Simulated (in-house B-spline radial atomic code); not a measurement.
# Ds⁸⁰⁺: G0W0 and RPA against the share of exact exchange in the start, part 2 of 2

Aim: vary the share of exact exchange in a PBE-based start for Ds⁸⁰⁺ and follow the mean-field level, the G0W0 level and the RPA energy.

An in-house B-spline radial atomic code; all electrons, scalar-relativistic (spin-free one-electron X2C), finite nucleus. Records are in hartree.

**8. Run with 60 % exact exchange**

Input settings:

```ini
Z = 110
electrons = 30.0
configuration = [Ar] 3d10 4s2
hamiltonian = x2c
method = pbeh
lmax = 9
exact_exchange_fraction = 0.6
rms_radius = 6.0522139476378785
spin_polarised = False
box_radius = 1.48
intervals = 58
```

Result record:

```text
status: converged
energies [hartree]:
  mean_field: -38204.6046
  exx_total: -38199.33534
  exchange: -443.6310074
  rpa: -3.0104721
  rpa_summed: -2.9721441
  direct_second_order: -3.0880762
  second_order_exchange: 0.92968961
  sosex: 0.9166323
rpa_by_multipole [hartree]: [-0.800198, -1.12521, -0.447866, -0.2854, -0.144954, -0.0852121, -0.0428971, -0.0242284, -0.0109843, -0.00417061, -0.000891858, -0.000134683]
polarisability [bohr^3: independent particles, RPA]: [0.00223964, 0.00197631]
gap [hartree]: 33.12924
levels [hartree]:
  - {"name": "4s", "occ": 1, "e": -280.9044, "sx": -6.989579, "vxc": -6.507576, "sc": -0.1530525, "z": 0.9986046, "qp": -281.5405, "tail": -0.001052061}
  - {"name": "3d", "occ": 1, "e": -426.2629, "sx": -15.67862, "vxc": -13.9832, "sc": 0.1165238, "z": 0.9984288, "qp": -427.8453, "tail": -0.003477554}
  - {"name": "3p", "occ": 1, "e": -483.9366, "sx": -17.70291, "vxc": -15.39541, "sc": 0.198847, "z": 0.994743, "qp": -486.0481, "tail": -0.002903545}
  - {"name": "3s", "occ": 1, "e": -568.2768, "sx": -21.53768, "vxc": -18.48354, "sc": 0.113097, "z": 0.9090347, "qp": -571.2204, "tail": -0.002516543}
  - {"name": "4p", "occ": 0, "e": -247.7752, "sx": -3.017843, "vxc": -3.792894, "sc": -0.1107915, "z": 0.9983235, "qp": -247.112, "tail": -0.001047339}
ion_energies [hartree]:
  mean_field: -37922.96786
  exx_total: -37917.96708
  exchange: -439.0195768
  rpa: -2.8587593
  rpa_summed: -2.8213901
  direct_second_order: -2.9247614
  second_order_exchange: 0.89565992
  sosex: 0.88470605
```

Run time: 5.8 s. Hardware: 1 thread, shared host.

Highest level 4s: -7643.80 eV in the start, -7661.11 eV after G0W0, weight 1.00.

**9. Run with 70 % exact exchange**

Settings: those of step 8 with these lines changed.

```diff
@@ -6,3 +6,3 @@
 lmax = 9
-exact_exchange_fraction = 0.6
+exact_exchange_fraction = 0.7
 rms_radius = 6.0522139476378785
```

Result record:

```text
status: converged
energies [hartree]:
  mean_field: -38203.71948
  exx_total: -38199.33941
  exchange: -443.6298131
  rpa: -3.0048897
  rpa_summed: -2.9665752
  direct_second_order: -3.0820205
  second_order_exchange: 0.92800707
  sosex: 0.91504122
rpa_by_multipole [hartree]: [-0.798488, -1.12276, -0.447141, -0.285001, -0.144792, -0.0851317, -0.0428692, -0.0242167, -0.01098, -0.0041691, -0.000891608, -0.000134648]
polarisability [bohr^3: independent particles, RPA]: [0.00222134, 0.00196203]
gap [hartree]: 33.4444
levels [hartree]:
  - {"name": "4s", "occ": 1, "e": -281.0365, "sx": -6.98467, "vxc": -6.635058, "sc": -0.1524103, "z": 0.9986206, "qp": -281.5395, "tail": -0.001051131}
  - {"name": "3d", "occ": 1, "e": -426.7079, "sx": -15.67867, "vxc": -14.42896, "sc": 0.1152934, "z": 0.9984456, "qp": -427.8458, "tail": -0.003476483}
  - {"name": "3p", "occ": 1, "e": -484.5364, "sx": -17.7045, "vxc": -15.9969, "sc": 0.1943188, "z": 0.9946332, "qp": -486.0526, "tail": -0.002902334}
  - {"name": "4p", "occ": 0, "e": -247.5921, "sx": -3.013016, "vxc": -3.60437, "sc": -0.1100842, "z": 0.9983485, "qp": -247.1118, "tail": -0.001045706}
ion_energies [hartree]:
  mean_field: -37922.13935
  exx_total: -37917.97111
  exchange: -439.0194131
  rpa: -2.853928
  rpa_summed: -2.8165715
  direct_second_order: -2.9195891
  second_order_exchange: 0.8941989
  sosex: 0.88330469
```

It took 5.9 s on 1 thread, shared host.

The 4s level moves from -7647.39 to -7661.08 eV (weight 1.00).

**10. Run with 80 % exact exchange**

Settings: those of step 9 with these lines changed.

```diff
@@ -6,3 +6,3 @@
 lmax = 9
-exact_exchange_fraction = 0.7
+exact_exchange_fraction = 0.8
 rms_radius = 6.0522139476378785
```

Result record:

```text
status: converged
energies [hartree]:
  mean_field: -38202.83554
  exx_total: -38199.3423
  exchange: -443.6286211
  rpa: -2.99934
  rpa_summed: -2.9610391
  direct_second_order: -3.0760033
  second_order_exchange: 0.92633701
  sosex: 0.9134611
rpa_by_multipole [hartree]: [-0.796786, -1.12033, -0.446419, -0.284603, -0.144632, -0.0850515, -0.0428413, -0.0242051, -0.0109756, -0.00416759, -0.000891358, -0.000134614]
polarisability [bohr^3: independent particles, RPA]: [0.00220338, 0.001948]
gap [hartree]: 33.75933
levels [hartree]:
  - {"name": "4s", "occ": 1, "e": -281.1684, "sx": -6.979772, "vxc": -6.762487, "sc": -0.1517751, "z": 0.9986364, "qp": -281.5385, "tail": -0.001050201}
  - {"name": "3d", "occ": 1, "e": -427.1528, "sx": -15.67873, "vxc": -14.87474, "sc": 0.114079, "z": 0.9984618, "qp": -427.8462, "tail": -0.003475412}
  - {"name": "3p", "occ": 1, "e": -485.1364, "sx": -17.70609, "vxc": -16.59851, "sc": 0.1897015, "z": 0.9944932, "qp": -486.0571, "tail": -0.002901027}
  - {"name": "4p", "occ": 0, "e": -247.4091, "sx": -3.008201, "vxc": -3.41615, "sc": -0.1093877, "z": 0.9983728, "qp": -247.1116, "tail": -0.001044076}
ion_energies [hartree]:
  mean_field: -37921.31201
  exx_total: -37917.97396
  exchange: -439.0192509
  rpa: -2.8491195
  rpa_summed: -2.8117755
  direct_second_order: -2.9144428
  second_order_exchange: 0.89274662
  sosex: 0.88191135
```

Run time: 5.8 s. Hardware: 1 thread, shared host.

G0W0 moves 4s down by 10.1 eV, to -7661.05 eV.

**11. Run with 90 % exact exchange**

Settings: those of step 10 with these lines changed.

```diff
@@ -6,3 +6,3 @@
 lmax = 9
-exact_exchange_fraction = 0.8
+exact_exchange_fraction = 0.9
 rms_radius = 6.0522139476378785
```

Result record:

```text
status: converged
energies [hartree]:
  mean_field: -38201.95279
  exx_total: -38199.344
  exchange: -443.6274316
  rpa: -2.9938227
  rpa_summed: -2.9555353
  direct_second_order: -3.0700242
  second_order_exchange: 0.92467916
  sosex: 0.91189174
rpa_by_multipole [hartree]: [-0.795091, -1.11792, -0.445702, -0.284208, -0.144472, -0.0849715, -0.0428135, -0.0241934, -0.0109713, -0.00416608, -0.000891108, -0.000134579]
polarisability [bohr^3: independent particles, RPA]: [0.00218575, 0.00193419]
gap [hartree]: 34.07403
levels [hartree]:
  - {"name": "4s", "occ": 1, "e": -281.3003, "sx": -6.974886, "vxc": -6.889865, "sc": -0.1511467, "z": 0.9986518, "qp": -281.5375, "tail": -0.001049273}
  - {"name": "3d", "occ": 1, "e": -427.5979, "sx": -15.67879, "vxc": -15.32055, "sc": 0.1128799, "z": 0.9984774, "qp": -427.8467, "tail": -0.00347434}
  - {"name": "3p", "occ": 1, "e": -485.7364, "sx": -17.70768, "vxc": -17.20027, "sc": 0.1849742, "z": 0.9943242, "qp": -486.0618, "tail": -0.002899654}
  - {"name": "4p", "occ": 0, "e": -247.2263, "sx": -3.003397, "vxc": -3.228233, "sc": -0.1087015, "z": 0.9983964, "qp": -247.1112, "tail": -0.001042448}
ion_energies [hartree]:
  mean_field: -37920.48585
  exx_total: -37917.97563
  exchange: -439.0190901
  rpa: -2.8443336
  rpa_summed: -2.8070022
  direct_second_order: -2.909322
  second_order_exchange: 0.89130294
  sosex: 0.88052592
```

It took 5.9 s on 1 thread, shared host.

The 4s level moves from -7654.57 to -7661.03 eV (weight 1.00).

**12. Run with 100 % exact exchange**

Settings: those of step 11 with these lines changed.

```diff
@@ -6,3 +6,3 @@
 lmax = 9
-exact_exchange_fraction = 0.9
+exact_exchange_fraction = 1.0
 rms_radius = 6.0522139476378785
```

Result record:

```text
status: converged
energies [hartree]:
  mean_field: -38201.07121
  exx_total: -38199.34452
  exchange: -443.6262445
  rpa: -2.9883371
  rpa_summed: -2.9500632
  direct_second_order: -3.0640825
  second_order_exchange: 0.92303331
  sosex: 0.91033295
rpa_by_multipole [hartree]: [-0.793404, -1.11553, -0.444988, -0.283813, -0.144312, -0.0848918, -0.0427857, -0.0241818, -0.010967, -0.00416457, -0.000890858, -0.000134545]
polarisability [bohr^3: independent particles, RPA]: [0.00216845, 0.00192061]
gap [hartree]: 34.38851
levels [hartree]:
  - {"name": "4s", "occ": 1, "e": -281.4322, "sx": -6.97001, "vxc": -7.01719, "sc": -0.150525, "z": 0.998667, "qp": -281.5365, "tail": -0.001048346}
  - {"name": "3d", "occ": 1, "e": -428.0429, "sx": -15.67885, "vxc": -15.76638, "sc": 0.1116958, "z": 0.9984924, "qp": -427.8471, "tail": -0.003473267}
  - {"name": "3p", "occ": 1, "e": -486.3366, "sx": -17.70927, "vxc": -17.80215, "sc": 0.1801155, "z": 0.9941253, "qp": -486.0665, "tail": -0.002898238}
  - {"name": "4p", "occ": 0, "e": -247.0436, "sx": -2.998603, "vxc": -3.040618, "sc": -0.1080255, "z": 0.9984196, "qp": -247.1107, "tail": -0.001040824}
ion_energies [hartree]:
  mean_field: -37919.66086
  exx_total: -37917.97613
  exchange: -439.0189308
  rpa: -2.83957
  rpa_summed: -2.8022512
  direct_second_order: -2.9042267
  second_order_exchange: 0.88986772
  sosex: 0.87914826
```

It took 5.8 s on 1 thread, shared host.

G0W0 moves 4s down by 2.84 eV, to -7661.00 eV.

**13. All runs in one table**

| share | level | mean field (eV) | G0W0 (eV) | weight | RPA (hartree) | RPA+SOSEX (hartree) | α, direct RPA (bohr³) | time | miss (eV) |
| --- | --- | --- | --- | --- | --- | --- | --- | --- | --- |
| 0.00 | 4s | -7622.20 | -7661.27 | 0.999 | -3.04468 | -2.11826 | 0.002067 | 6.1 s | +21.3 |
| 0.10 | 4s | -7625.81 | -7661.25 | 0.999 | -3.03889 | -2.11413 | 0.002052 | 5.9 s | +21.2 |
| 0.20 | 4s | -7629.41 | -7661.22 | 0.999 | -3.03314 | -2.11003 | 0.002036 | 5.8 s | +21.2 |
| 0.30 | 4s | -7633.01 | -7661.19 | 0.999 | -3.02742 | -2.10595 | 0.002021 | 5.9 s | +21.2 |
| 0.40 | 4s | -7636.61 | -7661.16 | 0.999 | -3.02174 | -2.10189 | 0.002006 | 5.8 s | +21.2 |
| 0.50 | 4s | -7640.20 | -7661.14 | 0.999 | -3.01609 | -2.09785 | 0.001991 | 5.8 s | +21.1 |
| 0.60 | 4s | -7643.80 | -7661.11 | 0.999 | -3.01047 | -2.09384 | 0.001976 | 5.8 s | +21.1 |
| 0.70 | 4s | -7647.39 | -7661.08 | 0.999 | -3.00489 | -2.08985 | 0.001962 | 5.9 s | +21.1 |
| 0.80 | 4s | -7650.98 | -7661.05 | 0.999 | -2.99934 | -2.08588 | 0.001948 | 5.8 s | +21.1 |
| 0.90 | 4s | -7654.57 | -7661.03 | 0.999 | -2.99382 | -2.08193 | 0.001934 | 5.9 s | +21.0 |
| 1.00 | 4s | -7658.16 | -7661.00 | 0.999 | -2.98834 | -2.07800 | 0.001921 | 5.8 s | +21.0 |

The miss is the G0W0 removal energy (the level with its sign changed) less the tabulated theoretical ionisation energy, 7640.0 ± 150 eV. Times are single runs on a shared host.

Removal energy from total energies of the two species (eV):

```
share  mean field  HF functional     RPA  RPA+SOSEX  second order
 0.00      7673.0         7656.4  7660.7     7659.8        7660.0
 0.10      7671.4         7656.4  7660.6     7659.8        7660.0
 0.20      7669.9         7656.4  7660.6     7659.7        7660.0
 0.30      7668.3         7656.4  7660.6     7659.7        7660.0
 0.40      7666.8         7656.4  7660.6     7659.7        7660.0
 0.50      7665.3         7656.4  7660.6     7659.7        7660.0
 0.60      7663.7         7656.4  7660.5     7659.7        7659.9
 0.70      7662.2         7656.4  7660.5     7659.7        7659.9
 0.80      7660.6         7656.4  7660.5     7659.7        7659.9
 0.90      7659.1         7656.4  7660.5     7659.6        7659.9
 1.00      7657.6         7656.4  7660.5     7659.6        7659.9
```

**14. Outcome**

What follows sums up all 2 parts.

```
                                          quantity                                                                value
   highest level, mean field (range over the runs)                                              -7658.16 to -7622.20 eV
         highest level, G0W0 (range over the runs)                                              -7661.27 to -7661.00 eV
                            RPA correlation energy                                             -3.045 to -2.988 hartree
                                         RPA+SOSEX                                           -2.1183 to -2.0780 hartree
tabulated theoretical ionisation energy (4s shell)  7640.0 ± 150 eV (NIST Atomic Spectra Database, ionization energies)
               G0W0 removal energy less that value                                                    +21.0 to +21.3 eV
```

**Reading.** Across the starts the mean-field level varies by 36.0 eV and the G0W0 level by 0.27 eV (0.76 % as much). Without exact exchange the level is bound too weakly, and G0W0 lowers it by 39 eV. Between 0 and 100 % exact exchange the correction keeps its sign; it is smallest at 100 % (-2.8 eV). RPA gives the most correlation at 0 % exact exchange and the least at 100 % exact exchange (1.9 % apart); over the runs it loosely follows the gap of the start, as smaller excitation energies give more correlation. All G0W0 removal energies agree with the tabulated theoretical ionisation energy, 7640.0 ± 150 eV, within its uncertainty. As differences of total energies the mean miss over the starts is 25 eV for mean field, 21 eV for RPA, 20 eV for RPA+SOSEX. The reference's uncertainty exceeds the spread between them.
